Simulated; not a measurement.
# SnIrO3: what a guessed cell relaxes into, part 2 of 3

Where does this trial cell of SnIrO3 go when cell and atoms are let free?

DFT PBE, scalar-relativistic, plane waves, PAW. Earlier steps stand in the parts before.

## 4. Another rough relaxation

The end of the coarse run is made exact in the group found at a tolerance of 0.06 Å and reduced to its primitive cell. The moments had died out, so spin is switched off.

File input.yaml:

```yaml
crystal:
  lattice:
    - [2.851411444, 1.6462631648, 4.375316765]
    - [-2.851411444, 1.6462631648, 4.375316765]
    - [0.0, -3.2925263296, 4.375316765]
  atoms:
    - { symbol: Sn, position: [0.75, 0.75, 0.75] }
    - { symbol: Sn, position: [0.25, 0.25, 0.25] }
    - { symbol: Ir, position: [0.5, 0.5, 0.5] }
    - { symbol: Ir, position: [0.0, 0.0, 0.0] }
    - { symbol: O, position: [0.8498098272, 0.25, 0.6501901728] }
    - { symbol: O, position: [0.6501901728, 0.8498098272, 0.25] }
    - { symbol: O, position: [0.25, 0.6501901728, 0.8498098272] }
    - { symbol: O, position: [0.1501901728, 0.75, 0.3498098272] }
    - { symbol: O, position: [0.3498098272, 0.1501901728, 0.75] }
    - { symbol: O, position: [0.75, 0.3498098272, 0.1501901728] }
basis:
  ecutwfc: 420
kpoints:
  mp_grid: { grid: [6, 6, 6] }
hamiltonian:
  xc: pbe
scf:
  occupations: { method: gaussian, width: 0.1 }
  lower_state_search: "off"
output:
  forces: true
  stress: true
  eigenvalues: true
relax:
  adjacent_minimum: "off"
  f_tol: 0.04
  max_steps: 70
  cell: { stress_tol: 0.4 }
```

Started as:

```bash
$ dft run input.yaml --threads 1 --pin off --max-ram 2560MiB --backend cpu --events-out ev --progress --plain --runs-dir out
```

What it wrote (excerpt; [...] marks lines left out):

```text
[...]
relax step   2: F+E_penalty+E_count = -39316.06853167 eV  Δ(F+E_penalty+E_count) = -6.272e-9 eV  max|allowed force component| = 1.715e-2 eV/Å  Δτ_max = 0.0000 Å  P = +0.016 GPa  Ω = 123.231 Å³  stress off target by 2.34e-1 GPa  SCF on the basis re-selected at this cell (its energy is not [...]
SCF converged after 7 iterations
Free energy (F): -39316.068532 eV
[...]
E sigma→0 (E₀):  -39316.050269 eV
[...]
    - { symbol: O, position: [0.8498098271999999, 0.24999999999999978, 0.6501901727999999] }
    - { symbol: O, position: [0.6501901727999998, 0.8498098271999999, 0.2499999999999999] }
    - { symbol: O, position: [0.24999999999999983, 0.6501901727999999, 0.8498098271999999] }
    - { symbol: O, position: [0.1501901727999998, 0.75, 0.34980982719999987] }
    - { symbol: O, position: [0.34980982719999987, 0.1501901727999999, 0.7499999999999998] }
    - { symbol: O, position: [0.7499999999999999, 0.3498098271999998, 0.1501901727999999] }
```

Wall time 59 s (1 thread of Arm Neoverse N1, shared host); peak memory 0.5 GiB.

## 5. Final relaxation

The end of the coarse run is made exact in the group found at a tolerance of 0.06 Å and reduced to its primitive cell.

Edit input.yaml of step 4 so:

```diff
@@ -19,3 +19,3 @@
 kpoints:
-  mp_grid: { grid: [6, 6, 6] }
+  mp_grid: { grid: [12, 12, 12] }
 hamiltonian:
@@ -24,3 +24,2 @@
   occupations: { method: gaussian, width: 0.1 }
-  lower_state_search: "off"
 output:
@@ -31,4 +30,4 @@
   adjacent_minimum: "off"
-  f_tol: 0.04
-  max_steps: 70
-  cell: { stress_tol: 0.4 }
+  f_tol: 0.01
+  max_steps: 80
+  cell: { stress_tol: 0.05 }
```

Started as:

```bash
$ dft run input.yaml --threads 1 --pin off --max-ram 2560MiB --backend cpu --events-out ev --progress --plain --runs-dir out
```

What it wrote:

```text
Warning: RAYON_NUM_THREADS=1 ignored (pool sized by the plan → 1); use --threads N
[... 10 set-up lines as earlier in the session ...]
Crystal: 10 atoms, lattice volume = 123.231 Å³
Basis set: ecut = 420 eV, 2433 PW (Γ), exchange–correlation on 80×80×80 points (8 copies of the dense FFT grid, shifted against one another)
Bands: 59, of which v1, the nominal top of the filled ones, is band 49 counted from 1 (48 counted from 0)
[... 1 set-up line as earlier in the session ...]
Space group: R-3c (ITA 167), of the structure as read, at distance tolerance 5.0e-5 Å
k-points: 189 of 1728
[... 7 set-up lines as earlier in the session ...]
Initial density: superposition of atomic densities (neutral atoms: chi_scale 0, normalization atom), corrected by the library's trained network
[... 2 set-up lines as earlier in the session ...]
SCF iter   1: F=—  HF=-39316.071396 eV  |F-HF|=—  |Δ(HF+E_count)|=         —  Δρ=7.33e-3  dr2=3.75e-2  ethr=1.77e-3  ⟨swp⟩=5.9  Hψ=39677  notcnv=0  defer=182
preconditioner: auto → Kerker (q_TF=auto, 2.626 Å⁻¹)  [metal: Δε(μ)=0.002 eV  Ē_g=13.914 eV  σ=0.100 eV  W_gap=0.01  n_scr=32 (ndim 8)  ℏωp=30.3 eV  f_vac=0.000  D(μ)=7.10/eV (n_scr^D=64)]
SCF iter   2: F=—  HF=-39316.068623 eV  |F-HF|=—  |Δ(HF+E_count)|=   2.77e-3  Δρ=3.96e-3  dr2=1.26e-2  ethr=3.83e-5  ⟨swp⟩=2.0  Hψ=13519  notcnv=0  defer=198
SCF iter   3: F=—  HF=-39316.067146 eV  |F-HF|=—  |Δ(HF+E_count)|=   1.48e-3  Δρ=5.51e-4  dr2=5.87e-4  ethr=1.28e-5  ⟨swp⟩=2.2  Hψ=14467  notcnv=0  defer=198
SCF iter   4: F=—  HF=-39316.067069 eV  |F-HF|=—  |Δ(HF+E_count)|=   7.74e-5  Δρ=1.63e-4  dr2=3.90e-5  ethr=5.99e-7  ⟨swp⟩=2.3  Hψ=15589  notcnv=0  defer=198
SCF iter   5: F=—  HF=-39316.067070 eV  |F-HF|=—  |Δ(HF+E_count)|=   7.97e-7  Δρ=3.71e-5  dr2=2.13e-6  ethr=3.98e-8  ⟨swp⟩=2.7  Hψ=18634  notcnv=0  defer=198
SCF iter   6: F=—  HF=-39316.067070 eV  |F-HF|=—  |Δ(HF+E_count)|=   1.31e-8  Δρ=1.19e-5  dr2=1.44e-7  ethr=2.18e-9  ⟨swp⟩=2.0  Hψ=18196  notcnv=0  defer=198
SCF iter   7: F=-39316.067070 eV  HF=-39316.067070 eV  |F-HF|=3.49e-10  |Δ(HF+E_count)|=   1.77e-8  Δρ=3.60e-6  dr2=1.76e-8  ethr=1.02e-10  ⟨swp⟩=9.0  Hψ=42765  notcnv=0
SCF 1 converged in 7 iterations: F = -39316.067070 eV  dr2 = 1.76e-8
relax step   1: F+E_penalty+E_count = -39316.06706990 eV  Δ(F+E_penalty+E_count) = +0.000e0 eV  max|allowed force component| = 2.260e-2 eV/Å  Δτ_max = 0.0000 Å  P = +0.032 GPa  Ω = 123.231 Å³  (7 SCF iters, dr2 threshold 1.00e-7 eV, accepted)
Crystal: 10 atoms, lattice volume = 123.315 Å³
Basis set: ecut = 420 eV, 2409 PW (Γ), exchange–correlation on 80×80×80 points (8 copies of the dense FFT grid, shifted against one another)
Initial density: handed on by an earlier stage of this run
Initial wavefunctions: those handed on with the density
iter 1 solved again at ethr=1.06e-7 eV; its pass at ethr=3.10e-3 eV (dr2=1.04e-4 eV) is discarded
SCF iter   1: F=—  HF=-39316.067105 eV  |F-HF|=—  |Δ(HF+E_count)|=         —  Δρ=4.32e-4  dr2=1.45e-4  ethr=1.06e-7  ⟨swp⟩=3.0  Hψ=50465  notcnv=0
preconditioner: auto → Kerker (q_TF=auto, 2.626 Å⁻¹)  [metal: Δε(μ)=0.001 eV  Ē_g=13.898 eV  σ=0.100 eV  W_gap=0.01  n_scr=32 (ndim 8)  ℏωp=30.3 eV  f_vac=0.000  D(μ)=7.23/eV (n_scr^D=64)]
SCF iter   2: F=—  HF=-39316.067090 eV  |F-HF|=—  |Δ(HF+E_count)|=   1.42e-5  Δρ=2.30e-4  dr2=4.67e-5  ethr=1.06e-7  ⟨swp⟩=1.0  Hψ=11151  notcnv=0
SCF iter   3: F=—  HF=-39316.067085 eV  |F-HF|=—  |Δ(HF+E_count)|=   5.39e-6  Δρ=2.96e-5  dr2=1.33e-6  ethr=4.76e-8  ⟨swp⟩=2.2  Hψ=13594  notcnv=0
iter 4 did not close the SCF: its close was put off for the readings that it lacked (scf_convergence_deferred on its scf_iter line)
SCF iter   4: F=-39316.067085 eV  HF=-39316.067085 eV  |F-HF|=2.07e-8  |Δ(HF+E_count)|=   2.00e-7  Δρ=6.65e-6  dr2=6.65e-8  ethr=1.36e-9  ⟨swp⟩=2.3  Hψ=17470  notcnv=0
iter 5 did not close the SCF: its close was put off for the readings that it lacked (scf_convergence_deferred on its scf_iter line)
SCF iter   5: F=-39316.067085 eV  HF=-39316.067085 eV  |F-HF|=1.65e-9  |Δ(HF+E_count)|=   3.65e-9  Δρ=2.10e-6  dr2=6.42e-9  ethr=6.79e-11  ⟨swp⟩=2.7  Hψ=18622  notcnv=0
SCF iter   6: F=-39316.067085 eV  HF=-39316.067085 eV  |F-HF|=1.09e-10  |Δ(HF+E_count)|=  2.91e-10  Δρ=6.04e-7  dr2=4.07e-10  ethr=6.55e-12  ⟨swp⟩=1.9  Hψ=32276  notcnv=0
SCF 2 converged in 6 iterations: F = -39316.067085 eV  dr2 = 4.07e-10
relax step   2: F+E_penalty+E_count = -39316.06708475 eV  Δ(F+E_penalty+E_count) = -1.484e-5 eV  max|allowed force component| = 1.163e-2 eV/Å  Δτ_max = 0.0012 Å  P = -0.023 GPa  Ω = 123.315 Å³  energy of the carried Pulay correction = -3.552e-4 eV  (6 SCF iters, dr2 threshold 1.45e-7 eV, accepted)
Crystal: 10 atoms, lattice volume = 123.264 Å³
iter 1 solved again at ethr=1.60e-7 eV; its pass at ethr=3.10e-3 eV (dr2=1.57e-4 eV) is discarded
SCF iter   1: F=—  HF=-39316.067397 eV  |F-HF|=—  |Δ(HF+E_count)|=         —  Δρ=4.18e-4  dr2=1.55e-4  ethr=1.60e-7  ⟨swp⟩=2.9  Hψ=43867  notcnv=0
preconditioner: auto → Kerker (q_TF=auto, 2.626 Å⁻¹)  [metal: Δε(μ)=0.003 eV  Ē_g=13.902 eV  σ=0.100 eV  W_gap=0.02  n_scr=32 (ndim 8)  ℏωp=30.3 eV  f_vac=0.000  D(μ)=7.23/eV (n_scr^D=64)]
SCF iter   2: F=—  HF=-39316.067388 eV  |F-HF|=—  |Δ(HF+E_count)|=   9.23e-6  Δρ=2.10e-4  dr2=4.27e-5  ethr=1.58e-7  ⟨swp⟩=1.0  Hψ=11151  notcnv=0
SCF iter   3: F=—  HF=-39316.067378 eV  |F-HF|=—  |Δ(HF+E_count)|=   9.73e-6  Δρ=2.66e-5  dr2=1.22e-6  ethr=4.36e-8  ⟨swp⟩=1.0  Hψ=11151  notcnv=0
SCF iter   4: F=—  HF=-39316.067378 eV  |F-HF|=—  |Δ(HF+E_count)|=   2.67e-8  Δρ=6.89e-6  dr2=8.03e-8  ethr=1.24e-9  ⟨swp⟩=2.2  Hψ=16055  notcnv=0
iter 5 did not close the SCF: its close was put off for the readings that it lacked (scf_convergence_deferred on its scf_iter line)
SCF iter   5: F=-39316.067378 eV  HF=-39316.067378 eV  |F-HF|=1.92e-9  |Δ(HF+E_count)|=   3.81e-9  Δρ=2.01e-6  dr2=5.46e-9  ethr=8.20e-11  ⟨swp⟩=2.5  Hψ=18237  notcnv=0
SCF iter   6: F=-39316.067378 eV  HF=-39316.067378 eV  |F-HF|=7.28e-11  |Δ(HF+E_count)|=  2.40e-10  Δρ=5.25e-7  dr2=2.69e-10  ethr=5.57e-12  ⟨swp⟩=3.0  Hψ=42295  notcnv=0
SCF 3 converged in 6 iterations: F = -39316.067378 eV  dr2 = 2.69e-10
relax step   3: F+E_penalty+E_count = -39316.06737827 eV  Δ(F+E_penalty+E_count) = -2.935e-4 eV  max|allowed force component| = 3.233e-3 eV/Å  Δτ_max = 0.0018 Å  P = +0.050 GPa  Ω = 123.264 Å³  energy of the carried Pulay correction = -1.410e-4 eV  (6 SCF iters, dr2 threshold 8.46e-9 eV, accepted)
[... 11 lines left out ...]
relax step   4: F+E_penalty+E_count = -39316.06725579 eV  Δ(F+E_penalty+E_count) = +1.225e-4 eV  max|allowed force component| = 7.228e-4 eV/Å  Δτ_max = 0.0011 Å  P = -0.032 GPa  Ω = 123.296 Å³  energy of the carried Pulay correction = -2.767e-4 eV  (6 SCF iters, dr2 threshold 9.70e-9 eV, accepted)
[... 16 lines left out ...]
relax step   5: F+E_penalty+E_count = -39316.06762911 eV  Δ(F+E_penalty+E_count) = -3.733e-4 eV  max|allowed force component| = 7.189e-4 eV/Å  Δτ_max = 0.0000 Å  P = -0.026 GPa  Ω = 123.296 Å³  stress off target by 5.07e-2 GPa  SCF on the basis re-selected at this cell (its energy is not comparable with the rows above)  (8 SCF iters)
[... 12 lines left out ...]
relax step   6: F+E_penalty+E_count = -39316.06759143 eV  Δ(F+E_penalty+E_count) = +3.768e-5 eV  max|allowed force component| = 1.140e-6 eV/Å  Δτ_max = 0.0006 Å  P = -0.002 GPa  Ω = 123.305 Å³  energy of the carried Pulay correction = -5.456e-5 eV  (6 SCF iters, dr2 threshold 6.43e-9 eV, accepted)
iter 1 solved again at ethr=4.75e-8 eV; its pass at ethr=3.10e-3 eV (dr2=4.66e-5 eV) is discarded
SCF iter   1: F=—  HF=-39316.067621 eV  |F-HF|=—  |Δ(HF+E_count)|=         —  Δρ=4.31e-6  dr2=3.17e-9  ethr=4.75e-8  ⟨swp⟩=4.0  Hψ=69548  notcnv=0
eigensolver tolerance schedule: the retry pair's looser diagonalisation over-reported the residual by 14692.10 of it (diagonalisation noise at 0.29 of the residual, at the tolerance the schedule requests for it); recorded, not acted on — ethr = c·dr2/N_el stays at c = 1.0e-1
SCF iter   2: F=—  HF=-39316.067623 eV  |F-HF|=—  |Δ(HF+E_count)|=   2.52e-6  Δρ=2.28e-6  dr2=9.42e-10  ethr=3.23e-12  ⟨swp⟩=3.0  Hψ=28009  notcnv=0
iter 3 did not close the SCF: its close was put off for the readings that it lacked (scf_convergence_deferred on its scf_iter line)
SCF iter   3: F=-39316.067623 eV  HF=-39316.067623 eV  |F-HF|=2.55e-10  |Δ(HF+E_count)|=   3.00e-9  Δρ=6.42e-7  dr2=9.19e-11  ethr=1.00e-12  ⟨swp⟩=2.0  Hψ=16962  notcnv=0
iter 4 did not close the SCF: its close was put off for the readings that it lacked (scf_convergence_deferred on its scf_iter line)
SCF iter   4: F=-39316.067623 eV  HF=-39316.067623 eV  |F-HF|=1.46e-11  |Δ(HF+E_count)|=  2.91e-10  Δρ=9.06e-8  dr2=8.87e-12  ethr=1.00e-12  ⟨swp⟩=1.0  Hψ=11151  notcnv=0
iter 5 did not close the SCF: its close was put off for the readings that it lacked (scf_convergence_deferred on its scf_iter line)
SCF iter   5: F=-39316.067623 eV  HF=-39316.067623 eV  |F-HF|=7.28e-12  |Δ(HF+E_count)|=    0.00e0  Δρ=1.91e-8  dr2=6.05e-13  ethr=1.00e-12  ⟨swp⟩=1.0  Hψ=11151  notcnv=0
iter 6 did not close the SCF: its close was put off for the readings that it lacked (scf_convergence_deferred on its scf_iter line)
SCF iter   6: F=-39316.067623 eV  HF=-39316.067623 eV  |F-HF|=7.28e-12  |Δ(HF+E_count)|=  7.28e-12  Δρ=7.09e-9  dr2=8.80e-14  ethr=1.00e-12  ⟨swp⟩=1.0  Hψ=11151  notcnv=0
SCF iter   7: F=-39316.067623 eV  HF=-39316.067623 eV  |F-HF|=1.46e-11  |Δ(HF+E_count)|=  7.28e-12  Δρ=3.17e-9  dr2=9.97e-15  ethr=1.00e-12  ⟨swp⟩=1.0  Hψ=23065  notcnv=0
SCF 7 converged in 7 iterations: F = -39316.067623 eV  dr2 = 9.97e-15
relax step   7: F+E_penalty+E_count = -39316.06762317 eV  Δ(F+E_penalty+E_count) = -3.173e-5 eV  max|allowed force component| = 9.059e-6 eV/Å  Δτ_max = 0.0000 Å  P = -0.002 GPa  Ω = 123.305 Å³  stress off target by 4.30e-3 GPa  SCF on the basis re-selected at this cell (its energy is not comparable with the rows above)  (7 SCF iters)
basis re-selected at this cell: Δ(F+E_penalty+E_count) = -3.173e-5 eV, ΔP = +0.000 GPa vs the last step (what re-selecting the basis moved, of the pressure what is left beyond the Pulay correction that the steps carried, after the strain that the cell walked since its last selection, with what the two solves' SCF thresholds leave and, on support functions, any second-order correction that the steps lacked; it is no measure of the basis error at this ecutwfc). This SCF's stress stands 4.30e-3 GPa from its target on what of the cell is left free (relax.cell.stress_tol is 5.00e-2 GPa) and its largest allowed force component is 9.06e-6 eV/Å (relax.f_tol is 1.00e-2 eV/Å): within both
SCF converged after 7 iterations
Free energy (F): -39316.067623 eV
Harris-Foulkes:  -39316.067623 eV  (|F-HF|=1.46e-11)
Internal energy: -39316.031389 eV  (E = F + TS)
E sigma→0 (E₀):  -39316.049506 eV
Entropy (-TS):   -0.036234 eV (-3.623 meV/atom)
Fermi energy:    13.438006 eV
--- Per-component energies (eV) ---
  E_band       = -533.156412
  E_kinetic    = 2659.607665
  E_local      = -6301.892246  (includes V_loc(G=0)·N_el)
  E_nonlocal   = 370.140766
  E_hartree    = 2733.416496
  E_xc         = -1739.807354
  E_vxc        = -1351.251545  (∫ρ·V_xc dr)
  E_paw        = -27660.378957  (= ΣΔE_a)
  E_vpaw       = -1376.608359  (= ΣTr[D̂ρ^β])
  E_aug_tail   = 0.014318  (compensation charges beyond the density's cutoff)
  E_ewald      = -9377.132078
  E_smearing   = -0.036234  (= −TS)
  E_closure    = -0.000000  (closes the sum)
  Σ components = -39316.067623   (vs F -39316.067623, Δ=0.00e0)
--- Forces (eV/Å), atoms counted from 1 ---
  atom   1  Sn    -0.00000000    -0.00000000    -0.00000000
  atom   2  Sn     0.00000000     0.00000000     0.00000000
  atom   3  Ir     0.00000000     0.00000000     0.00000000
  atom   4  Ir    -0.00000000     0.00000000     0.00000000
  atom   5  O     -0.00000453    -0.00000785     0.00000000
  atom   6  O      0.00000906    -0.00000000     0.00000000
  atom   7  O     -0.00000453     0.00000785    -0.00000000
  atom   8  O      0.00000453     0.00000785    -0.00000000
  atom   9  O     -0.00000906     0.00000000    -0.00000000
  atom  10  O      0.00000453    -0.00000785     0.00000000
  max |Σ_I F_I| component: 1.39e-17 eV/Å
--- Stress (GPa, compression-positive) ---
       -0.004297      -0.000000       0.000000
       -0.000000      -0.004297      -0.000000
        0.000000      -0.000000       0.001351
  P = ⅓ Tr σ = -0.0024 GPa (-0.024 kbar)
--- Band table (eV; the first three rows and the last of 189) ---
  k-point 0: bands = ["-79.4542", "-79.4540", "-36.3846", "-36.3846", "-36.3758", "-36.3758", "-36.2657", "-36.2582", "-8.2383", "-8.2029", "-8.2029", "-8.1796", "-8.1796", "-8.1627", "-8.0875", "-8.0875", "-8.0674", "-8.0674", "-6.7777", "-5.5229", "-5.5229", "-5.1459", "-5.1459", "-4.9105", "5.3309", "5.7527", "5.7527", "5.7998", "5.7998", "6.0836", "6.1416", "7.2242", "7.2832", "7.2832", "7.9252", "9.8840", "9.8840", "10.1372", "10.1372", "10.2711", "10.2711", "10.3523", "10.6035", "11.0415", "11.0415", "11.8133", "12.4343", "12.6406", "12.6406", "13.3826", "14.2582", "14.2582", "17.6899", "17.9418", "17.9418", "18.4524", "19.2922", "19.2922", "19.6058"]
  k-point 1: bands = ["-79.4541", "-79.4540", "-36.3845", "-36.3845", "-36.3760", "-36.3760", "-36.2656", "-36.2583", "-8.2373", "-8.2025", "-8.2023", "-8.1779", "-8.1772", "-8.1622", "-8.0883", "-8.0882", "-8.0689", "-8.0686", "-6.7532", "-5.5252", "-5.5152", "-5.1714", "-5.1557", "-4.9232", "5.3700", "5.5691", "5.7913", "5.7926", "5.8196", "6.0854", "6.4716", "6.8518", "7.2854", "7.5871", "7.9346", "9.5930", "9.7741", "10.0380", "10.1026", "10.1301", "10.2778", "10.5480", "10.6817", "11.0736", "11.1448", "11.9193", "12.4162", "12.6969", "12.7284", "13.3577", "14.2814", "14.2857", "17.5945", "17.8554", "17.9045", "18.3753", "19.1130", "19.2067", "19.3539"]
  k-point 2: bands = ["-79.4541", "-79.4540", "-36.3840", "-36.3840", "-36.3764", "-36.3764", "-36.2652", "-36.2587", "-8.2343", "-8.2017", "-8.2001", "-8.1735", "-8.1708", "-8.1606", "-8.0905", "-8.0900", "-8.0730", "-8.0719", "-6.6808", "-5.5338", "-5.4928", "-5.2439", "-5.1831", "-4.9592", "5.3021", "5.4967", "5.8455", "5.8797", "5.9288", "6.1908", "6.4743", "6.8857", "7.3394", "7.6464", "8.0550", "9.1762", "9.5055", "9.6534", "10.0249", "10.0868", "10.2922", "10.4847", "11.0183", "11.1336", "11.3552", "12.1985", "12.3738", "12.8087", "12.9304", "13.2890", "14.3761", "14.3909", "17.3533", "17.6164", "17.7430", "18.1583", "18.7771", "18.8605", "19.2471"]
  k-point 188: bands = ["-79.4541", "-79.4541", "-36.3802", "-36.3802", "-36.3802", "-36.3802", "-36.2620", "-36.2620", "-8.2073", "-8.2073", "-8.1586", "-8.1586", "-8.1586", "-8.1586", "-8.0989", "-8.0989", "-8.0989", "-8.0989", "-5.9157", "-5.9157", "-5.3710", "-5.3710", "-5.3710", "-5.3710", "5.2317", "5.2317", "6.5167", "6.5167", "6.5167", "6.5167", "7.1468", "7.1468", "7.3716", "7.3716", "7.3716", "7.3716", "9.1481", "9.1481", "9.9308", "9.9308", "9.9308", "9.9308", "11.3065", "11.3065", "12.6049", "12.6049", "12.6049", "12.6049", "13.6718", "13.6718", "15.8284", "15.8284", "15.8284", "15.8284", "16.4402", "16.4402", "18.9020", "18.9020", "18.9020"]
--- Relaxed structure (5 steps of the walk, 5 accepted, 2 SCFs on fresh bases) ---
  F+E_penalty+E_count = -39316.06762317 eV   max|allowed force component| = 9.059e-6 eV/Å   (the final SCF, on the basis selected at the relaxed cell)
  cell:  # Å, volume = 123.3051 Å³
    - [2.848872976021903, 1.6447975795932959, 4.385754594804391]
    - [-2.848872976021903, 1.6447975795932959, 4.385754594804391]
    - [2.590429470368842e-34, -3.2895951591865913, 4.385754594804391]
  atoms:
    - { symbol: Sn, position: [0.7500000000000001, 0.7500000000000001, 0.7500000000000001] }
    - { symbol: Sn, position: [0.25, 0.25, 0.25000000000000006] }
    - { symbol: Ir, position: [0.5, 0.5, 0.5000000000000001] }
    - { symbol: Ir, position: [-3.3351512934808697e-22, -1.1740520331157653e-20, 1.2074035460505722e-20] }
    - { symbol: O, position: [0.850413982504949, 0.25000000000000006, 0.6495860174950512] }
    - { symbol: O, position: [0.6495860174950512, 0.8504139825049489, 0.2500000000000001] }
    - { symbol: O, position: [0.25, 0.6495860174950512, 0.850413982504949] }
    - { symbol: O, position: [0.14958601749505102, 0.75, 0.35041398250494893] }
    - { symbol: O, position: [0.35041398250494893, 0.14958601749505107, 0.75] }
    - { symbol: O, position: [0.75, 0.35041398250494893, 0.14958601749505102] }
```

Wall time 18 min (1 thread of Arm Neoverse N1, shared host); peak memory 1.1 GiB.

Step by step:

| step | E - E(step 1) (eV/cell) | largest force component (eV/Å) | pressure (GPa) | volume (Å³) |
| --- | --- | --- | --- | --- |
| 1 | 0.0000 | 0.0226 | 0.03 | 123.23 |
| 2 | 0.0000 | 0.0116 | -0.02 | 123.31 |
| 3 | -0.0003 | 0.0032 | 0.05 | 123.26 |
| 4 | -0.0002 | 0.0007 | -0.03 | 123.30 |
| 5 | -0.0006 | 0.0007 | -0.03 | 123.30 |
| 6 | -0.0005 | 0.0000 | 0.00 | 123.31 |
| 7 | -0.0006 | 0.0000 | 0.00 | 123.31 |

Step 1 is the start. Steps 5, 7 each repeat the geometry before them on a plane-wave basis chosen anew, so the energy can jump there without any move.

Lengths and angles in the start's conventional setting:

|  | before | after | change |
| --- | --- | --- | --- |
| a (Å) | 5.703 | 5.698 | -0.1 % |
| b (Å) | 5.703 | 5.698 | -0.1 % |
| c (Å) | 13.126 | 13.157 | +0.2 % |
| volume (Å³/atom) | 12.32 | 12.33 | +0.1 % |
| shortest distance (Å) | 2.057 | 2.058 | +0.1 % |
| space group (0.01 Å) | R-3c | R-3c | same |

Forces and stress were held to the start's 12 operations: a distortion of lower symmetry was not tested.

(Part 2 of 3 ends here.)
